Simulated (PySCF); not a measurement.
# C₄H₁₁BO₂Si: runs on many settings

Aim: see how C₄H₁₁BO₂Si (`C=C[SiH2]B(OC)OC`) answers to the choice of functional, basis, grid and SCF options, and what happens with inputs that are wrong on purpose.

Computed with PySCF 2.14.0, with density-fitted response routines of our own, on a single molecule, in the gas phase or a continuum. Atoms count from 0, in the outputs and in this text.

## 1. The starting structure

19 atoms, charge 0, multiplicity 1; geometry from: GFN2-xTB.

Bonds of the start (Å): C0–C1 1.32, C1–Si2 1.90, Si2–B3 1.98, B3–O4 1.36, O4–C5 1.40, B3–O6 1.35, O6–C7 1.41, C0–H8 1.08, C0–H9 1.08, C1–H10 1.08, Si2–H11 1.47, Si2–H12 1.48, C5–H13 1.09, C5–H14 1.09, C5–H15 1.09, C7–H16 1.09, C7–H17 1.09, C7–H18 1.09.

## 2. Shielding tensors: PBE0/pcX-1

Job settings and geometry (Å):

```
{"job": {"kind": "nmr", "xc": "PBE0", "basis": "pcX-1", "pop": false, "gauge": [0, 0, 0], "scf": {"max_cycle": 75}}, "charge": 0, "multiplicity": 1}
C      3.087359    -0.607598     0.101616
C      2.391203     0.513047    -0.009205
Si     0.879582     0.715259    -1.136081
B     -0.719660    -0.103814    -0.309095
O     -1.577866     0.465224     0.584800
C     -1.449106     1.783031     1.049772
O     -0.950310    -1.387934    -0.661346
C     -2.018374    -2.158964    -0.151700
H      2.836200    -1.484158    -0.474269
H      3.938424    -0.709314     0.759553
H      2.693638     1.361154     0.595803
H      1.237082     0.146165    -2.444300
H      0.795223     2.176481    -1.366942
H     -0.438530     1.976853     1.419932
H     -1.671992     2.498331     0.252859
H     -2.164529     1.916677     1.862409
H     -2.943430    -1.909342    -0.676646
H     -2.158779    -1.972847     0.914414
H     -1.775939    -3.209002    -0.319037
```

Level: PBE0/pcX-1.

Started as:

```sh
OMP_NUM_THREADS=1 python probes_run.py task.json out
```

One launch serves the whole session: the jobs run in the order shown.

Output:

```text
KeyError: 'Element h (Z=1) not found in basis pcX-1 version 1'
```

Run time: 0.05 s. Hardware: 1 thread of Intel Xeon Platinum 8259CL at 2.50GHz, shared host.

Diagnosis: The basis pcX-1 has no functions for an element of the molecule, so the input was refused before any integral. Cure: choose a basis that covers all elements.

## 3. Indirect couplings: HF/6-31G in acetone

The job, as its differences from that of step 2:

```diff
@@ -1,2 +1,2 @@
-{"job": {"kind": "nmr", "xc": "PBE0", "basis": "pcX-1", "pop": false, "gauge": [0, 0, 0], "scf": {"max_cycle": 75}}, "charge": 0, "multiplicity": 1}
+{"job": {"kind": "j", "xc": "HF", "basis": "6-31G", "solvent": "acetone", "scf": {"conv": 1e-07, "damp": 0.1}}, "charge": 0, "multiplicity": 1}
 C      3.087359    -0.607598     0.101616
```

With the program's defaults for keys left out, this is: HF/6-31G indirect spin-spin coupling, non-relativistic, IEF-PCM acetone.

Output:

```text
damping 0.10 in the first 6 cycles
final grid: 149480 points
cycle   1  E = -620.9538625862  dE =  1.497e+00  |g| = 6.394e-01  |ddm| = 3.731e+00
cycle   2  E = -621.0564171588  dE = -1.026e-01  |g| = 2.765e-01  |ddm| = 7.514e-01
cycle   3  E = -621.0712257744  dE = -1.481e-02  |g| = 1.277e-01  |ddm| = 3.104e-01
cycle   4  E = -621.0739778868  dE = -2.752e-03  |g| = 5.927e-02  |ddm| = 1.273e-01
cycle   5  E = -621.0745436393  dE = -5.658e-04  |g| = 2.851e-02  |ddm| = 6.307e-02
cycle   6  E = -621.0746418115  dE = -9.817e-05  |g| = 1.794e-02  |ddm| = 3.015e-02
cycle   7  E = -621.0746772558  dE = -3.544e-05  |g| = 1.158e-02  |ddm| = 1.923e-02
cycle   8  E = -621.0747009396  dE = -2.368e-05  |g| = 4.183e-04  |ddm| = 7.107e-03
cycle   9  E = -621.0747010917  dE = -1.521e-07  |g| = 5.834e-05  |ddm| = 1.804e-03
cycle  10  E = -621.0747010934  dE = -1.683e-09  |g| = 2.907e-05  |ddm| = 1.189e-04
converged SCF energy = -621.0747010934

Indirect spin-spin couplings (Hz)
  i      j    bonds     total        FC       PSO       DSO        SD
  0 C    1 C    1  -2534.470 -2524.968    -9.651     0.149         -
  0 C    2 Si   2   -828.683  -837.038    -0.012     0.022     8.345
  0 C    3 B    3   -346.672  -341.123     0.017     0.017    -5.583
  0 C    4 O    4      0.209     0.218    -0.022     0.013         -
  0 C    5 C    5      1.302     1.320     0.011    -0.028         -
  0 C    6 O    4     13.822    13.827     0.002    -0.007         -
  0 C    7 C    5     -8.947    -8.929     0.006    -0.023         -
  0 C    8 H    1  -1093.661 -1094.326    -0.065     0.730         -
  0 C    9 H    1  -1112.647 -1113.212    -0.108     0.673         -
  0 C   10 H    2   1226.037  1228.361    -1.856    -0.468         -
  0 C   11 H    3   -358.632  -358.479    -0.127    -0.026         -
  0 C   12 H    3   -178.964  -178.662     0.066    -0.368         -
  0 C   13 H    6      0.469     0.445     0.033    -0.009         -
  0 C   14 H    6      0.883     0.996     0.062    -0.175         -
  0 C   15 H    6     -0.308    -0.210     0.068    -0.166         -
  0 C   16 H    6      3.532     3.651     0.049    -0.168         -
  0 C   17 H    6      1.039     1.068     0.019    -0.047         -
  0 C   18 H    6      1.432     1.467     0.000    -0.035         -
  1 C    2 Si   1    764.589   773.293     0.635    -0.098    -9.240
  1 C    3 B    2    353.510   348.290    -0.060     0.056     5.223
  1 C    4 O    3     -0.398    -0.405     0.007     0.001         -
  1 C    5 C    4     -1.423    -1.436     0.003     0.010         -
  1 C    6 O    3    -14.665   -14.647    -0.018    -0.000         -
  1 C    7 C    4      8.944     8.969     0.011    -0.036         -
  1 C    8 H    2   1294.813  1297.014    -1.751    -0.451         -
  1 C    9 H    2   1311.261  1313.492    -1.706    -0.524         -
  1 C   10 H    1  -1082.980 -1083.804    -0.098     0.922         -
  1 C   11 H    2    360.227   360.398    -0.065    -0.106         -
  1 C   12 H    2    181.288   181.382    -0.059    -0.036         -
  1 C   13 H    5     -0.250    -0.474    -0.064     0.289         -
  1 C   14 H    5     -1.169    -1.123     0.014    -0.060         -
  1 C   16 H    5     -3.750    -3.611     0.055    -0.194         -
  1 C   17 H    5     -0.926    -0.884     0.028    -0.070         -
  1 C   18 H    5     -1.489    -1.402     0.027    -0.114         -
  2 Si   3 B    1    -45.619   -44.184     0.093    -0.183    -1.344
  2 Si   4 O    2      2.776     2.140     0.178     0.003     0.454
  2 Si   5 C    3     -2.904    -2.916    -0.005    -0.014     0.031
  2 Si   6 O    2     10.447    10.111     0.132     0.014     0.190
  2 Si   7 C    3     -1.857    -1.758    -0.043     0.047    -0.103
  2 Si   8 H    3    415.329   410.887    -0.027    -0.039     4.508
  2 Si   9 H    3    403.421   410.948    -0.076     0.278    -7.729
  2 Si  10 H    2   -411.051  -407.787     0.110     0.134    -3.509
  2 Si  11 H    1   -103.148  -104.028     1.051    -0.346     0.176
  2 Si  12 H    1   -138.079  -139.452     0.933    -0.348     0.787
  2 Si  13 H    4      0.406     0.554    -0.029    -0.165     0.046
  2 Si  14 H    4      0.248     0.206     0.015    -0.079     0.107
  2 Si  15 H    4      0.864     0.754    -0.104     0.201     0.013
  2 Si  16 H    4      0.411     0.376    -0.070     0.145    -0.040
  2 Si  17 H    4      0.736     0.786    -0.093     0.150    -0.107
  2 Si  18 H    4      0.653     0.635    -0.082     0.156    -0.055
  3 B    4 O    1    -26.065   -30.813     4.916    -0.216     0.048
  3 B    5 C    2     -1.243    -1.071    -0.133    -0.043     0.004
  3 B    6 O    1    -24.542   -29.041     4.732    -0.213    -0.020
  3 B    7 C    2     -4.454    -4.254    -0.121    -0.066    -0.014
  3 B    8 H    4    170.213   170.379    -0.055     0.165    -0.277
  3 B    9 H    4    172.375   172.670     0.061    -0.158    -0.199
  3 B   10 H    3   -165.205  -165.454     0.022    -0.064     0.290
  3 B   11 H    2     45.403    45.483    -0.055    -0.049     0.025
  3 B   12 H    2     23.396    23.529    -0.051    -0.043    -0.038
  3 B   13 H    3      2.184     2.250    -0.209     0.138     0.004
  3 B   14 H    3      0.785     0.948    -0.141    -0.015    -0.007
  3 B   15 H    3      9.942    10.371     0.168    -0.642     0.046
  3 B   16 H    3      1.204     1.470    -0.055    -0.200    -0.011
  3 B   17 H    3      2.698     2.881    -0.214     0.043    -0.012
  3 B   18 H    3      6.463     6.930     0.169    -0.663     0.027
  4 O    5 C    1     -8.384    -6.420    -1.825    -0.138         -
  4 O    7 C    3     -2.628    -2.694     0.087    -0.021         -
  4 O   11 H    3     -1.640    -1.773    -0.025     0.159         -
  4 O   12 H    3      0.886     0.819     0.051     0.015         -
  4 O   13 H    2      0.108     0.682    -0.646     0.072         -
  4 O   14 H    2     -0.595     0.011    -0.682     0.076         -
  4 O   15 H    2     -6.020    -5.308    -0.769     0.057         -
  4 O   16 H    4      0.286     0.232     0.106    -0.052         -
  4 O   17 H    4      0.330     0.367     0.178    -0.215         -
  4 O   18 H    4      0.359     0.156     0.030     0.172         -
  5 C    6 O    3     -1.386    -1.521     0.089     0.046         -
  5 C    8 H    6     -0.755    -0.652     0.038    -0.140         -
  5 C    9 H    6     -0.755    -0.670     0.035    -0.120         -
  5 C   10 H    5      0.733     0.690    -0.024     0.068         -
  5 C   11 H    4      0.779     1.020     0.042    -0.283         -
  5 C   12 H    4      0.454     0.336    -0.053     0.171         -
  5 C   13 H    1    189.274   187.937     0.448     0.889         -
  5 C   14 H    1    191.003   189.709     0.434     0.860         -
  5 C   15 H    1    194.254   193.011     0.423     0.821         -
  5 C   16 H    5     -0.186    -0.031     0.044    -0.200         -
  5 C   17 H    5     -0.199    -0.074     0.019    -0.144         -
  5 C   18 H    5     -0.318    -0.088     0.094    -0.324         -
  6 O    7 C    1     -4.909    -3.199    -1.571    -0.138         -
  6 O    8 H    5     -7.017    -6.957     0.051    -0.111         -
  6 O    9 H    5     -7.050    -7.094    -0.019     0.063         -
  6 O   10 H    4      6.837     6.768    -0.035     0.104         -
  6 O   11 H    3     -0.453    -0.434     0.044    -0.063         -
  6 O   12 H    3     -8.493    -8.637    -0.015     0.158         -
  6 O   13 H    4      0.220     0.065     0.031     0.123         -
  6 O   15 H    4      0.491     0.311     0.011     0.169         -
  6 O   16 H    2     -0.494     0.148    -0.714     0.071         -
  6 O   17 H    2      0.827     1.409    -0.654     0.072         -
  6 O   18 H    2     -6.861    -6.184    -0.733     0.056         -
  7 C    8 H    6      4.449     4.468     0.003    -0.023         -
  7 C    9 H    6      4.432     4.527     0.046    -0.140         -
  7 C   10 H    5     -4.487    -4.350     0.061    -0.199         -
  7 C   11 H    4      0.537     0.687     0.042    -0.191         -
  7 C   12 H    4      1.728     1.944     0.059    -0.275         -
  7 C   13 H    5     -0.202    -0.030     0.066    -0.238         -
  7 C   14 H    5     -0.171    -0.010     0.063    -0.224         -
  7 C   15 H    5     -0.173    -0.057     0.033    -0.149         -
  7 C   16 H    1    191.470   190.195     0.426     0.848         -
  7 C   17 H    1    191.667   190.375     0.411     0.882         -
  7 C   18 H    1    193.302   192.055     0.431     0.817         -
  8 H    9 H    2    638.805   640.618     1.347    -3.160         -
  8 H   10 H    3   -597.530  -594.838     0.426    -3.118         -
  8 H   11 H    4    179.818   179.250    -0.318     0.886         -
  8 H   12 H    4     91.230    92.448     0.214    -1.432         -
  8 H   13 H    7     -0.490    -0.222     0.070    -0.338         -
  8 H   14 H    7     -1.002    -0.499     0.191    -0.694         -
  8 H   15 H    7     -0.388     0.102     0.211    -0.701         -
  8 H   16 H    7     -2.183    -1.835     0.159    -0.507         -
  8 H   17 H    7     -0.623    -0.535     0.010    -0.097         -
  8 H   18 H    7     -0.583    -0.737    -0.117     0.270         -
  9 H   10 H    3   -612.121  -611.240    -0.346    -0.536         -
  9 H   11 H    4    180.450   181.253     0.323    -1.125         -
  9 H   12 H    4     94.076    95.001     0.317    -1.242         -
  9 H   13 H    7     -0.320    -0.225     0.018    -0.112         -
  9 H   14 H    7     -0.978    -0.515     0.213    -0.676         -
  9 H   15 H    7     -0.291     0.101     0.183    -0.576         -
  9 H   16 H    7     -2.358    -1.859     0.249    -0.748         -
  9 H   17 H    7     -0.781    -0.532     0.108    -0.357         -
  9 H   18 H    7     -1.004    -0.743     0.117    -0.378         -
 10 H   11 H    3   -170.031  -168.638     0.406    -1.799         -
 10 H   12 H    3    -85.889   -86.199    -0.038     0.347         -
 10 H   13 H    6      1.221     0.232    -0.450     1.439         -
 10 H   14 H    6      0.470     0.500     0.044    -0.075         -
 10 H   15 H    6     -0.344    -0.111     0.154    -0.386         -
 10 H   16 H    6      1.204     1.777     0.270    -0.843         -
 10 H   17 H    6      0.196     0.521     0.142    -0.467         -
 10 H   18 H    6      0.204     0.713     0.221    -0.731         -
 11 H   12 H    2      8.834    10.064     0.001    -1.230         -
 11 H   13 H    5     -1.342    -0.291     0.124    -1.175         -
 11 H   14 H    5     -0.755    -0.072     0.060    -0.742         -
 11 H   15 H    5     -0.842     0.130     0.313    -1.285         -
 11 H   16 H    5     -0.728    -0.346     0.135    -0.516         -
 11 H   17 H    5     -0.667     0.027     0.271    -0.965         -
 11 H   18 H    5     -0.454    -0.132     0.117    -0.438         -
 12 H   13 H    5      1.197     0.425    -0.329     1.100         -
 12 H   14 H    5      0.923    -0.089    -0.405     1.417         -
 12 H   15 H    5      0.176     0.647     0.298    -0.769         -
 12 H   16 H    5     -0.693    -0.126     0.160    -0.727         -
 12 H   17 H    5     -1.106    -0.394     0.231    -0.943         -
 12 H   18 H    5     -1.208    -0.389     0.251    -1.071         -
 13 H   14 H    2    -34.930   -33.742     0.860    -2.049         -
 13 H   15 H    2    -36.406   -35.007     0.866    -2.264         -
 13 H   16 H    6     -0.737    -0.006     0.325    -1.056         -
 13 H   17 H    6     -0.289     0.099     0.114    -0.503         -
 13 H   18 H    6     -0.686     0.034     0.310    -1.030         -
 14 H   15 H    2    -36.980   -35.570     0.909    -2.318         -
 14 H   16 H    6     -0.301     0.037     0.091    -0.429         -
 14 H   17 H    6     -0.674    -0.033     0.266    -0.908         -
 14 H   18 H    6     -0.735     0.052     0.355    -1.142         -
 15 H   16 H    6     -0.344     0.003     0.097    -0.443         -
 15 H   18 H    6     -0.582     0.090     0.296    -0.968         -
 16 H   17 H    2    -36.208   -34.962     0.859    -2.105         -
 16 H   18 H    2    -35.791   -34.352     0.944    -2.382         -
 17 H   18 H    2    -35.105   -33.651     0.879    -2.333         -
```

Wall time 20 s (1 thread of Intel Xeon Platinum 8259CL at 2.50GHz, shared host); peak memory 0.67 GiB.

The run ended normally, but its values are not to be used for the molecule: the reference is near a triplet instability, so Fermi-contact and spin-dipole terms are unreliable.

## 4. NMR shieldings: HSE06/pcSseg-1

The job, as its differences from that of step 3:

```diff
@@ -1,2 +1,2 @@
-{"job": {"kind": "j", "xc": "HF", "basis": "6-31G", "solvent": "acetone", "scf": {"conv": 1e-07, "damp": 0.1}}, "charge": 0, "multiplicity": 1}
+{"job": {"kind": "nmr", "xc": "HSE06", "basis": "pcSseg-1", "pop": false, "scf": {"level_shift": 0.2}}, "charge": 0, "multiplicity": 1}
 C      3.087359    -0.607598     0.101616
```

Level: GIAO HSE06/pcSseg-1 NMR shielding, non-relativistic, gas phase.

Output:

```text
final grid: 149480 points
cycle   1  E = -623.2278620761  dE =  7.985e-01  |g| = 8.263e-01  |ddm| = 3.681e+00
cycle   2  E = -623.2244078737  dE =  3.454e-03  |g| = 9.176e-01  |ddm| = 1.006e+00
cycle   3  E = -623.3585787760  dE = -1.342e-01  |g| = 1.501e-01  |ddm| = 3.636e-01
cycle   4  E = -623.3633505881  dE = -4.772e-03  |g| = 2.526e-02  |ddm| = 1.287e-01
cycle   5  E = -623.3635213714  dE = -1.708e-04  |g| = 8.471e-03  |ddm| = 3.694e-02
cycle   6  E = -623.3635354743  dE = -1.410e-05  |g| = 3.476e-03  |ddm| = 9.850e-03
cycle   7  E = -623.3635379772  dE = -2.503e-06  |g| = 1.118e-03  |ddm| = 2.975e-03
cycle   8  E = -623.3635380924  dE = -1.152e-07  |g| = 2.931e-04  |ddm| = 1.109e-03
cycle   9  E = -623.3635381219  dE = -2.949e-08  |g| = 1.491e-04  |ddm| = 4.596e-04
cycle  10  E = -623.3635381281  dE = -6.215e-09  |g| = 3.338e-05  |ddm| = 1.894e-04
cycle  11  E = -623.3635381288  dE = -6.880e-10  |g| = 1.129e-05  |ddm| = 7.315e-05
level shift removed, Fock matrix diagonalised once more
converged SCF energy = -623.3635381288

GIAO shielding tensors (ppm)
atom      isotropic    diamagn.    paramagn.     s11        s22        s33       span
  0 C       41.161     254.290    -213.129    -87.629     49.215    161.897    249.526
  1 C       48.473     261.611    -213.139    -71.364     38.023    178.759    250.122
  2 Si     437.519     883.667    -446.148    413.796    438.032    460.730     46.934
  3 B       69.756     203.296    -133.540     57.798     65.018     86.452     28.654
  4 O      202.010     397.897    -195.887      4.108    268.979    332.942    328.835
  5 C      129.886     245.275    -115.389    103.466    106.188    180.005     76.539
  6 O      200.383     398.285    -197.902     63.227    208.107    329.814    266.587
  7 C      133.208     243.597    -110.388    104.101    114.531    180.992     76.891
  8 H       25.551      32.896      -7.345     21.659     24.912     30.083      8.424
  9 H       25.202      28.726      -3.524     21.791     24.780     29.035      7.245
 10 H       25.219      31.527      -6.309     23.051     24.923     27.683      4.632
 11 H       27.813      30.754      -2.941     24.961     25.832     32.646      7.686
 12 H       27.593      30.696      -3.103     25.102     25.888     31.790      6.688
 13 H       27.822      31.528      -3.706     23.810     27.007     32.648      8.838
 14 H       27.674      29.681      -2.006     24.370     25.500     33.153      8.782
 15 H       27.746      28.596      -0.850     23.739     26.072     33.428      9.689
 16 H       28.045      28.387      -0.342     24.127     25.768     34.240     10.112
 17 H       27.545      30.432      -2.887     23.390     26.608     32.636      9.246
 18 H       27.996      28.556      -0.560     23.791     26.379     33.820     10.029
```

Wall time 96 s (1 thread of Intel Xeon Platinum 8259CL at 2.50GHz, shared host); peak memory 1.1 GiB.

Shifts follow as δ = σ(reference) − σ, with reference shieldings (ppm) from runs at the same level and on the same kind of geometry: 1H TMS 31.72, 13C TMS 186.2, 29Si TMS 346.4, 17O H2O 335.7, 11B BF3·OEt2 99.8. The references are single molecules in the gas phase, so shifts against H2O, NH3, PH3, H3PO4 or CFCl3 are not on the usual liquid scales and can be off by tens of ppm. Atoms listed in one row are averaged.

```
                       atoms                              environment  σ (ppm)  δ (ppm)
                          C0                     terminal =CH2 carbon     41.2    145.1
                          C1                                alkene CH     48.5    137.8
                      C5, C7                methyl carbon bonded to O    131.5     54.7
                          H9       hydrogen on a terminal =CH2 carbon    25.20     6.52
                         H10                 hydrogen on an alkene CH    25.22     6.50
                          H8       hydrogen on a terminal =CH2 carbon    25.55     6.17
                    H11, H12     hydrogen on a silicon bonded to C, B    27.70     4.02
H13, H14, H15, H16, H17, H18  hydrogen on a methyl carbon bonded to O    27.80     3.91
                         Si2              silicon bonded to C, B, 2 H    437.5    -91.1
                          B3                  boron bonded to 2 O, Si     69.8     30.0
                      O4, O6                    oxygen bonded to C, B    201.2    134.5
```

(Part 1 of 2 ends here.)
